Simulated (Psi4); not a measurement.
# U-wB97X-V/def2-SVPD (core potential) run of SnH2ClO (SMILES [OH][SnH][Cl])

Aim: the energy change on altering one bond length of SnH2ClO at U-wB97X-V/def2-SVPD (core potential), from 2 runs. 

Program for the calculation: Psi4 1.11.

1 further run of the same task is left out (set aside as unsound or not needed).

### Step 1. The structure to begin with

SnH2ClO has 5 atoms, charge 0, and is taken as a doublet. SMILES: `[OH][SnH][Cl]`. The coordinates come from a PBE0-D4/def2-TZVP relaxation. This is one conformer, not always the lowest.

Bond lengths: O1–Sn2 1.964 Å, Sn2–Cl3 2.353 Å, O1–H4 0.962 Å, Sn2–H5 1.737 Å. Angles: O1–Sn2–Cl3 105.0°, O1–Sn2–H5 104.0°, Cl3–Sn2–H5 108.1°, Sn2–O1–H4 113.5°.

### Step 2. The energy at U-wB97X-V/def2-SVPD (core potential)

Input file clh2osn.xyz:

```xyz
5
ClH2OSn
O     -1.283600     0.069700    -0.537300
Sn     0.678700     0.118800    -0.475700
Cl     1.263300    -1.237700     1.355600
H     -1.653300    -0.790500    -0.318200
H      1.044700     1.766200    -0.065800
```

Input file run.py:

```python
import numpy as np
from ase.calculators.psi4 import Psi4
from ase.io import read

atoms = read('clh2osn.xyz')
calc = Psi4(atoms=atoms, method='wb97x-v', basis='def2-SVPD', memory='1600MB', num_threads=1, charge=0, multiplicity=2, label='calc', reference='uks')
calc.psi4.set_options({'puream': True, 'e_convergence': 1e-09, 'd_convergence': 1e-08, 'scf_type': 'pk', 'dft_radial_points': 99, 'dft_spherical_points': 590, 'maxiter': 200})
atoms.calc = calc

print(f'energy: {atoms.get_potential_energy():.6f} eV')
```

On the command line:

```console
$ python run.py
```

calc.dat:

```text
=> Loading Basis Set <=

    Name: DEF2-SVPD
    Role: ORBITAL
    Keyword: BASIS

    !!!  WARNING: ECP capability is in beta. Please check occupations closely.  !!!

         ---------------------------------------------------------
                                   SCF
                              UKS Reference
                        1 Threads,   1525 MiB Core
         ---------------------------------------------------------

  ==> Geometry <==

    Molecular point group: c1
    Full point group: C1

    Geometry (in Angstrom), charge = 0, multiplicity = 2:

       Center              X                  Y                   Z               Mass
    ------------   -----------------  -----------------  -----------------  -----------------
         O           -1.887535465930     0.225519844437    -0.429626476549    15.994914619570
         SN           0.074764534070     0.274619844437    -0.368026476549   119.902201630000
         CL           0.659364534070    -1.081880155563     1.463273523451    34.968852682000
         H           -2.257235465930    -0.634680155563    -0.210526476549     1.007825032230
         H            0.440764534070     1.922019844437     0.041873523451     1.007825032230

  Running in c1 symmetry.

  Rotational constants: A =      0.31483  B =      0.09566  C =      0.07503 [cm^-1]
  Rotational constants: A =   9438.31309  B =   2867.91366  C =   2249.39658 [MHz]
  Nuclear repulsion =  175.205929457982222

  Charge       = 0
  Multiplicity = 2
  Electrons    = 49
  Nalpha       = 25
  Nbeta        = 24

  ==> Algorithm <==

  SCF Algorithm Type is PK.
  DIIS enabled.
  MOM disabled.
  Fractional occupation disabled.
  Guess Type is SAD.
  Energy threshold   = 1.00e-09
  Density threshold  = 1.00e-08
  Integral threshold = 1.00e-12

  ==> Primary Basis <==

  Basis Set: DEF2-SVPD
    Blend: DEF2-SVPD
    Number of shells: 40
    Number of basis functions: 98
    Number of Cartesian functions: 105
    Spherical Harmonics?: true
    Max angular momentum: 2

  Core potential: DEF2-SVPD
    Number of shells: 4
    Number of ECP primitives: 18
    Number of ECP core electrons: 28
    Max angular momentum: 3

  ==> DFT Potential <==

   => LibXC <=

    Version 7.1.2

   => Composite Functional: WB97X-V <=

    wB97X-V Hyb-GGA Exchange-Correlation Functional

    Deriv               =              1
    GGA                 =           TRUE
    Meta                =          FALSE

    Exchange Hybrid     =           TRUE
    MP2 Hybrid          =          FALSE

   => Exchange-Correlation Functionals <=

    1.0000   wB97X-V range-separated functional

   => Exact (HF) Exchange <=

    0.8330            HF,LR [omega = 0.3000]
    0.1670               HF

   => LibXC Density Thresholds  <==

    XC_HYB_GGA_XC_WB97X_V:  1.00E-14

   => VV10 Non-Local Parameters <=

    VV10 B              =     6.0000E+00
    VV10 C              =     1.0000E-02

   => Molecular Quadrature <=

    Radial Scheme          =       TREUTLER
    Pruning Scheme         =           NONE
    Nuclear Scheme         =       TREUTLER

    Blocking Scheme        =         OCTREE
    BS radius alpha        =              1
    Pruning alpha          =              1
    Radial Points          =             99
    Spherical Points       =            590
    Total Points           =         280742
    Total Blocks           =           2122
    Max Points             =            256
    Max Functions          =             97
    Weights Tolerance      =       1.00E-15

  ==> Integral Setup <==

  Using in-core PK algorithm.
   Calculation information:
      Number of atoms:                   5
      Number of AO shells:              40
      Number of primitives:             73
      Number of atomic orbitals:       105
      Number of basis functions:        98

      Integral cutoff                 1.00e-12
      Number of threads:                 1

  Performing in-core PK
  Using 35305578 doubles for integral storage.
  We computed 320192 shell quartets total.
  Whereas there are 336610 unique shell quartets.

  Computing range-separated integrals for PK
  We computed 320192 wK shell quartets total.
  Whereas there are 336610 wK unique shell quartets.

  ==> DiskJK: Disk-Based J/K Matrices <==

    J tasked:                  Yes
    K tasked:                  Yes
    wK tasked:                 Yes
    Omega:               3.000E-01
    Memory [MiB]:              703
    Schwarz Cutoff:          1E-12

  Cached 50.0% of DFT collocation blocks in 0.320 [GiB].

  Minimum eigenvalue in the overlap matrix is 7.1937788072E-04.
  Reciprocal condition number of the overlap matrix is 1.1177980413E-04.
    Using symmetric orthogonalization.

  ==> Pre-Iterations <==

  SCF Guess: Superposition of Atomic Densities via on-the-fly atomic UHF (no occupation information).

   -------------------------
    Irrep   Nso     Nmo
   -------------------------
     A         98      98
   -------------------------
    Total      98      98
   -------------------------

  ==> Iterations <==

                        Total Energy        Delta E     RMS |[F,P]|

   @UKS iter SAD:  -749.02884347434212   -7.49029e+02   0.00000e+00
   @UKS iter   1:  -750.40630385817360   -1.37746e+00   7.57626e-03 DIIS/ADIIS
   @UKS iter   2:  -750.28096496830631    1.25339e-01   9.71676e-03 DIIS/ADIIS
   @UKS iter   3:  -750.63660328442199   -3.55638e-01   1.10913e-03 DIIS/ADIIS
   @UKS iter   4:  -750.64167444153247   -5.07116e-03   1.86882e-04 DIIS/ADIIS
   @UKS iter   5:  -750.64204147794089   -3.67036e-04   6.06873e-05 DIIS
   @UKS iter   6:  -750.64211278443076   -7.13065e-05   2.12365e-05 DIIS
   @UKS iter   7:  -750.64212248430397   -9.69987e-06   8.46151e-06 DIIS
   @UKS iter   8:  -750.64212407313084   -1.58883e-06   2.99676e-06 DIIS
   @UKS iter   9:  -750.64212429873669   -2.25606e-07   1.30343e-06 DIIS
   @UKS iter  10:  -750.64212435097318   -5.22365e-08   4.12095e-07 DIIS
   @UKS iter  11:  -750.64212435675643   -5.78325e-09   1.18363e-07 DIIS
   @UKS iter  12:  -750.64212435718127   -4.24848e-10   4.50228e-08 DIIS
   @UKS iter  13:  -750.64212435724983   -6.85532e-11   1.65913e-08 DIIS
   @UKS iter  14:  -750.64212435725847   -8.64020e-12   5.63904e-09 DIIS
  Energy and wave function converged.

  ==> Post-Iterations <==

   Electrons on quadrature grid:
      Nalpha   =   24.9999994645 ; deviation = -5.355e-07
      Nbeta    =   23.9999994742 ; deviation = -5.258e-07
      Ntotal   =   48.9999989388 ; deviation = -1.061e-06

   @Spin Contamination Metric:   6.077252419E-03
   @S^2 Expected:                7.500000000E-01
   @S^2 Observed:                7.560772524E-01
   @S   Expected:                5.000000000E-01
   @S   Observed:                5.000000000E-01

    Orbital Energies [Eh]
    ---------------------

    Alpha Occupied:

       1A   -101.492520     2A    -19.239469     3A     -9.554124
       4A     -7.314204     5A     -7.307823     6A     -7.307442
       7A     -5.254887     8A     -3.604388     9A     -3.602020
      10A     -3.599409    11A     -1.203862    12A     -1.190109
      13A     -1.185940    14A     -1.183875    15A     -1.182602
      16A     -1.089897    17A     -0.932775    18A     -0.659740
      19A     -0.565255    20A     -0.488486    21A     -0.465009
      22A     -0.456846    23A     -0.429014    24A     -0.421671
      25A     -0.332358

    Alpha Virtual:

      26A      0.039974    27A      0.044603    28A      0.059062
      29A      0.094012    30A      0.119010    31A      0.130822
      32A      0.139339    33A      0.149447    34A      0.154434
      35A      0.169062    36A      0.172800    37A      0.184098
      38A      0.204478    39A      0.215769    40A      0.226398
      41A      0.244088    42A      0.258581    43A      0.265845
      44A      0.305074    45A      0.324640    46A      0.333244
      47A      0.360840    48A      0.362631    49A      0.369604
      50A      0.381289    51A      0.398737    52A      0.409946
      53A      0.414026    54A      0.462603    55A      0.474773
      56A      0.492936    57A      0.510237    58A      0.550421
      59A      0.580816    60A      0.600459    61A      0.621067
      62A      0.665570    63A      0.700682    64A      0.736047
      65A      0.743037    66A      0.763831    67A      0.776718
      68A      0.838101    69A      0.926989    70A      0.976530
      71A      1.085486    72A      1.096084    73A      1.115657
      74A      1.123162    75A      1.137898    76A      1.186169
      77A      1.198726    78A      1.207568    79A      1.305678
      80A      1.449471    81A      1.525653    82A      1.690415
      83A      1.754234    84A      1.784862    85A      1.835110
      86A      1.884775    87A      1.972794    88A      2.084454
      89A      2.403465    90A      2.941600    91A      2.965249
      92A      3.123494    93A      3.135706    94A      3.969825
      95A     15.044533    96A     15.803935    97A     15.895023
      98A     52.405457

    Beta Occupied:

       1A   -101.491768     2A    -19.236528     3A     -9.553443
       4A     -7.312421     5A     -7.306962     6A     -7.306784
       7A     -5.252826     8A     -3.602781     9A     -3.599313
      10A     -3.598178    11A     -1.200579    12A     -1.187154
      13A     -1.182019    14A     -1.181328    15A     -1.179387
      16A     -1.082657    17A     -0.927259    18A     -0.644498
      19A     -0.553360    20A     -0.469213    21A     -0.446312
      22A     -0.444361    23A     -0.421168    24A     -0.418051

    Beta Virtual:

      25A     -0.079179    26A      0.048137    27A      0.052046
      28A      0.064364    29A      0.106864    30A      0.120453
      31A      0.134340    32A      0.142523    33A      0.153324
      34A      0.156814    35A      0.171656    36A      0.177005
      37A      0.187801    38A      0.208071    39A      0.222552
      40A      0.229867    41A      0.246899    42A      0.260746
      43A      0.268274    44A      0.308771    45A      0.325853
      46A      0.335376    47A      0.364421    48A      0.367023
      49A      0.373136    50A      0.384646    51A      0.402400
      52A      0.413405    53A      0.418288    54A      0.466588
      55A      0.476987    56A      0.494525    57A      0.514061
      58A      0.552411    59A      0.587903    60A      0.606322
      61A      0.625525    62A      0.669167    63A      0.708476
      64A      0.741991    65A      0.748583    66A      0.765957
      67A      0.784179    68A      0.842073    69A      0.929439
      70A      0.993630    71A      1.088125    72A      1.099524
      73A      1.119117    74A      1.126610    75A      1.141001
      76A      1.189605    77A      1.203376    78A      1.209496
      79A      1.311955    80A      1.453334    81A      1.529540
      82A      1.698871    83A      1.758126    84A      1.804970
      85A      1.851785    86A      1.887724    87A      1.983830
      88A      2.093457    89A      2.405574    90A      2.950268
      91A      2.974109    92A      3.130845    93A      3.138555
      94A      3.972866    95A     15.050580    96A     15.805535
      97A     15.896519    98A     52.406757

    Final Occupation by Irrep:
              A
    DOCC [    24 ]
    SOCC [     1 ]
    NA   [    25 ]
    NB   [    24 ]

  @UKS Final Energy:  -750.64212435725847

   => Energetics <=

    Nuclear Repulsion Energy =            175.2059294579822222
    One-Electron Energy =               -1465.3355575109546862
    Two-Electron Energy =                 579.5603838035137869
    DFT Exchange-Correlation Energy =     -40.2672337325202392
    Empirical Dispersion Energy =           0.0000000000000000
    VV10 Nonlocal Energy =                  0.1943536247205361
    Total Energy =                       -750.6421243572584672

  UHF NO Occupations:
  HONO-2 :   23  A 1.9991798
  HONO-1 :   24  A 1.9983419
  HONO-0 :   25  A 1.0000000
  LUNO+0 :   26  A 0.0016581
  LUNO+1 :   27  A 0.0008202
  LUNO+2 :   28  A 0.0004865
  LUNO+3 :   29  A 0.0000216

Computation Completed

Properties will be evaluated at   0.000000,   0.000000,   0.000000 [a0]

Properties computed using the SCF density matrix

 Multipole Moments:

 ------------------------------------------------------------------------------------
     Multipole            Electronic (a.u.)      Nuclear  (a.u.)        Total (a.u.)
 ------------------------------------------------------------------------------------

 L = 1.  Multiply by 2.5417464519 to convert [e a0] to [Debye]
 Dipole X            :          7.9010355           -7.6774618            0.2235736
 Dipole Y            :         17.6089249          -17.4966484            0.1122764
 Dipole Z            :        -25.6038902           24.8941231           -0.7097670
 Magnitude           :                                                    0.7525692

 ------------------------------------------------------------------------------------

	total time  =         62 seconds =       1.03 minutes
```

The script printed:

```text
energy: -20426.012612 eV
```

Wall time 64 s (1 thread of Intel Xeon Platinum 8488C (Sapphire Rapids), shared host); peak memory 0.83 GiB.

[end of part 1 of 2]
